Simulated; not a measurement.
# Lu2Se3: what a guessed cell relaxes into, part 2 of 2

Aim: relax a trial structure of Lu2Se3 and see where it ends.

DFT PBE, scalar-relativistic, plane waves, PAW. The steps go on from the part before.

## 4. Relaxation on the finer mesh

The end of the coarse run is made exact in the group found at a tolerance of 0.06 Å and reduced to its primitive cell.

File input.yaml:

```yaml
crystal:
  lattice:
    - [5.2473931716, 0.0, 0.0]
    - [0.0, 5.2473931716, 0.0]
    - [0.0, 0.0, 5.2473931716]
  atoms:
    - { symbol: Lu, position: [0.0, 0.0, 0.0] }
    - { symbol: Lu, position: [0.5, 0.5, 0.5] }
    - { symbol: Se, position: [0.5, 0.0, 0.0] }
    - { symbol: Se, position: [0.0, 0.5, 0.0] }
    - { symbol: Se, position: [0.0, 0.0, 0.5] }
basis:
  ecutwfc: 420
kpoints:
  mp_grid: { grid: [8, 8, 8] }
hamiltonian:
  xc: pbe
scf:
  occupations: { method: gaussian, width: 0.1 }
output:
  forces: true
  stress: true
  eigenvalues: true
  write_density: true
  write_potential: true
  elf: true
  volumetric_format: npy
relax:
  adjacent_minimum: "off"
  f_tol: 0.01
  max_steps: 80
  cell: { stress_tol: 0.05 }
```

Started as:

```
> dft run input.yaml --threads 1 --pin off --max-ram 2048MiB --backend cpu --events-out ev --progress --plain --runs-dir out
```

What it wrote (excerpt; [...] marks lines left out):

```text
Warning: RAYON_NUM_THREADS=1 ignored (pool sized by the plan → 1); use --threads N
[...]
Pseudopotentials: kind: paw
Pseudopotential: Lu, paw, valence charge 25, recommended cutoff 420 eV (normal), Lu.paw
Pseudopotential: Se, paw, valence charge 16, recommended cutoff 420 eV (normal), Se.paw
Functional definition: PBE
[...]
Crystal: 5 atoms, lattice volume = 144.488 Å³
Basis set: ecut = 420 eV, 2801 PW (Γ), exchange–correlation on 72×72×72 points (8 copies of the dense FFT grid, shifted against one another)
Bands: 59, of which v1, the nominal top of the filled ones, is band 49 counted from 1 (48 counted from 0)
Symmetry: 48 space group operations
Space group: Pm-3m (ITA 221), of the structure as read, at distance tolerance 5.2e-5 Å
k-points: 35 of 512
[...]
SCF iter   1: F=—  HF=-45876.521309 eV  |F-HF|=—  |Δ(HF+E_count)|=         —  Δρ=2.68e-3  dr2=3.27e-2  ethr=1.77e-3  ⟨swp⟩=6.4  Hψ=8097  notcnv=0
[...]
        0.000000       0.020031      -0.000000
        0.000000      -0.000000       0.020031
  P = ⅓ Tr σ = 0.0200 GPa (0.200 kbar)
--- Band table (eV; the first three rows and the last of 35) ---
[...]
--- Relaxed structure (2 steps of the walk, 2 accepted, 1 SCFs on fresh bases) ---
  F+E_penalty+E_count = -45876.51210399 eV   max|allowed force component| = 4.799e-29 eV/Å   (the final SCF, on the basis selected at the relaxed cell)
  cell:  # Å, volume = 144.2798 Å³
    - [5.244875894022312, -6.419766481290786e-35, -6.419766481290786e-35]
    - [-6.419766481290786e-35, 5.244875894022312, 6.419766481290786e-35]
    - [-6.419766481290786e-35, 6.419766481290786e-35, 5.244875894022312]
  atoms:
    - { symbol: Lu, position: [-1.0322607419442679e-36, 1.6606972584520049e-37, 1.9115939665634588e-38] }
    - { symbol: Lu, position: [0.5, 0.5, 0.5] }
    - { symbol: Se, position: [0.5, 5.854256522600629e-38, 7.168477374612715e-39] }
    - { symbol: Se, position: [-6.021520994674908e-37, 0.5, -1.6726447207429223e-38] }
    - { symbol: Se, position: [-6.021520994674908e-37, 1.672644720743056e-38, 0.5] }
```

It took 81 s on 1 thread of Arm Neoverse V1, shared host; peak memory 0.53 GiB.

The steps of the relaxation:

| step | energy from step 1 (eV/cell) | largest force component (eV/Å) | pressure (GPa) | volume (Å³) |
| --- | --- | --- | --- | --- |
| 1 | 0.0000 | 0.0000 | -0.06 | 144.49 |
| 2 | -0.0001 | 0.0000 | 0.02 | 144.28 |
| 3 | 0.0000 | 0.0000 | 0.02 | 144.28 |

Step 1 is the start. Step 3 repeats the geometry before it on a plane-wave basis chosen anew for that cell, so its energy need not be comparable with the rows above.

|  | before | after | change |
| --- | --- | --- | --- |
| a (Å) | 5.247 | 5.245 | 0.0 % |
| b (Å) | 5.247 | 5.245 | 0.0 % |
| c (Å) | 5.247 | 5.245 | 0.0 % |
| volume (Å³/atom) | 28.90 | 28.86 | -0.1 % |
| shortest distance (Å) | 2.624 | 2.622 | 0.0 % |
| space group (0.01 Å) | Pm-3m | Pm-3m | same |

The run keeps the 48 symmetry operations of the start, so it could not have lowered the symmetry.

Density in a lattice plane of the grid's cell (edges 5.24 and 5.24 Å, at 0.000 of the third edge), which holds Lu and Se.

Values in e/Å³, 12 rows by 12 columns:
```
16.47  6.44  0.79  0.31  0.66  3.11  9.30  3.11  0.66  0.31  0.79  6.44
 1.55  0.79  0.22  0.16  0.30  0.58  0.80  0.58  0.30  0.16  0.22  0.79
 0.43  0.31  0.16  0.10  0.12  0.17  0.21  0.17  0.12  0.10  0.16  0.31
 0.92  0.66  0.30  0.12  0.06  0.06  0.06  0.06  0.06  0.12  0.30  0.66
10.22  3.11  0.58  0.17  0.06  0.03  0.03  0.03  0.06  0.17  0.58  3.11
41.47  9.30  0.80  0.21  0.06  0.03  0.02  0.03  0.06  0.21  0.80  9.30
10.22  3.11  0.58  0.17  0.06  0.03  0.03  0.03  0.06  0.17  0.58  3.11
 0.92  0.66  0.30  0.12  0.06  0.06  0.06  0.06  0.06  0.12  0.30  0.66
 0.43  0.31  0.16  0.10  0.12  0.17  0.21  0.17  0.12  0.10  0.16  0.31
 1.55  0.79  0.22  0.16  0.30  0.58  0.80  0.58  0.30  0.16  0.22  0.79
16.47  6.44  0.79  0.31  0.66  3.11  9.30  3.11  0.66  0.31  0.79  6.44
47.41 16.47  1.55  0.43  0.92 10.22 41.47 10.22  0.92  0.43  1.55 16.47
```
Columns run along the first of these edges and rows up along the second, over one cell in 12 and 12 even steps from the bottom left corner. Atoms in the plane (fractional): Lu at (1.00, 0.00), Se at (0.50, 0.00), Se at (1.00, 0.50).

ELF in the same plane.

Values, 12 rows by 12 columns:
```
0.86 0.81 0.34 0.35 0.81 0.71 0.47 0.71 0.81 0.35 0.34 0.81
0.52 0.34 0.09 0.23 0.70 0.77 0.77 0.77 0.70 0.23 0.09 0.34
0.38 0.35 0.23 0.13 0.29 0.58 0.65 0.58 0.29 0.13 0.23 0.35
0.84 0.81 0.70 0.29 0.09 0.16 0.24 0.16 0.09 0.29 0.70 0.81
0.53 0.71 0.77 0.58 0.16 0.05 0.05 0.05 0.16 0.58 0.77 0.71
0.11 0.47 0.77 0.65 0.24 0.05 0.03 0.05 0.24 0.65 0.77 0.47
0.53 0.71 0.77 0.58 0.16 0.05 0.05 0.05 0.16 0.58 0.77 0.71
0.84 0.81 0.70 0.29 0.09 0.16 0.24 0.16 0.09 0.29 0.70 0.81
0.38 0.35 0.23 0.13 0.29 0.58 0.65 0.58 0.29 0.13 0.23 0.35
0.52 0.34 0.09 0.23 0.70 0.77 0.77 0.77 0.70 0.23 0.09 0.34
0.86 0.81 0.34 0.35 0.81 0.71 0.47 0.71 0.81 0.35 0.34 0.81
0.78 0.86 0.52 0.38 0.84 0.53 0.11 0.53 0.84 0.38 0.52 0.86
```
Columns run along the first of these edges and rows up along the second, over one cell in 12 and 12 even steps from the bottom left corner. Atoms in the plane (fractional): Lu at (1.00, 0.00), Se at (0.50, 0.00), Se at (1.00, 0.50).

Both are smooth fields of the valence electrons: close to the nuclei they are not physical.

Maxima of ELF outside the ion cores: 0.84 in the shell around Se, 0.9 Å from Se.

## 5. Outcome

The summary covers parts 1 to 2. Changes of volume or cell count from the first structure of part 1.

| quantity | value |
| --- | --- |
| symmetry at the end (tolerance 0.05 Å) | space group Pm-3m (No. 221) |
| conventional cell | a = 5.245 Å, b = 5.245 Å, c = 5.245 Å, α = 90.00°, β = 90.00°, γ = 90.00° |
| volume | 28.86 Å³/atom |
| energy over the elements | -0.88 eV/atom |
| gap on the mesh | none (metal) |

The space group Pm-3m (No. 221) is kept, and the volume per atom grows by 2.2 % from the first guess. It lies below the elements, which doesn't yet make it stable: competing phases were not computed in this session. No finished test with a distortion of lower symmetry is shown, so the end may be a saddle point. Spin-orbit coupling is left out for Lu.
